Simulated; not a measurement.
**ZrOs: lattice vibrations and screening**

Method: DFT PBE, scalar-relativistic, plane waves, PAW.

### Step 1. The system as given

Symmetry: Pm-3m, No. 221, cubic system. The conventional cell has a = 3.282 Å, b = 3.282 Å, c = 3.282 Å, α = 90.00°, β = 90.00°, γ = 90.00°. Around Zr (site symmetry m-3m) lie 8 Os at 2.84 Å. Around Os (site symmetry m-3m) lie 8 Zr at 2.84 Å.

Coordinates:

```
CELL_PARAMETERS angstrom
3.28223 0.00000 0.00000
0.00000 3.28223 0.00000
0.00000 0.00000 3.28223
ATOMIC_POSITIONS crystal
Zr 0.50000 0.50000 0.50000
Os 0.00000 0.00000 0.00000
```

It is the result of an earlier relaxation at this level (volume 17.68 Å³/atom; gap on the mesh: none (metal)).

### Step 2. Relaxing to 0.001 eV/Å, with the smearing for a metal

Response runs need a geometry at rest under their own mesh and occupations; hence this stricter relaxation.

input.yaml reads:

```yaml
crystal:
  lattice:
    - [3.2822303335, 0.0, 0.0]
    - [0.0, 3.2822303335, 0.0]
    - [0.0, 0.0, 3.2822303335]
  atoms:
    - { symbol: Zr, position: [0.5, 0.5, 0.5] }
    - { symbol: Os, position: [0.0, 0.0, 0.0] }
basis:
  ecutwfc: 420
kpoints:
  mp_grid: { grid: [14, 14, 14] }
hamiltonian:
  xc: pbe
scf:
  occupations: { method: fermi_dirac, width: 0.15 }
output:
  forces: true
  stress: true
  eigenvalues: true
relax:
  adjacent_minimum: "off"
  f_tol: 0.001
  max_steps: 60
  cell: { stress_tol: 0.01 }
```

On the command line:

```console
$ dft run input.yaml --threads 1 --pin off --max-ram 2560MiB --backend cpu --events-out ev --progress --plain --runs-dir out
```

What time and memory should one allow on 1 thread of Arm Neoverse N1, shared host?

About 17 s, with a peak of 0.37 GiB.
